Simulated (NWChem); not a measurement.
bromotrifluoromethane (CBrF3); SMILES FC(F)(F)Br

Computed with NWChem. Geometry: optimised at PBE0/def2-SVP.

For level B3LYP/def2-TZVPD:

```
Quantity                     Result
---------------------------  ------
highest occupied level (eV)   -8.93
orbital gap (eV)               7.56
dipole (D)                     0.40
```

Problem. Estimate the same quantities for level LDA (Slater exchange, VWN5)/def2-TZVPD.

Solution. The highest occupied level (eV) is -7.97. The orbital gap (eV) is 5.71 and the dipole (D) comes out as 0.28.
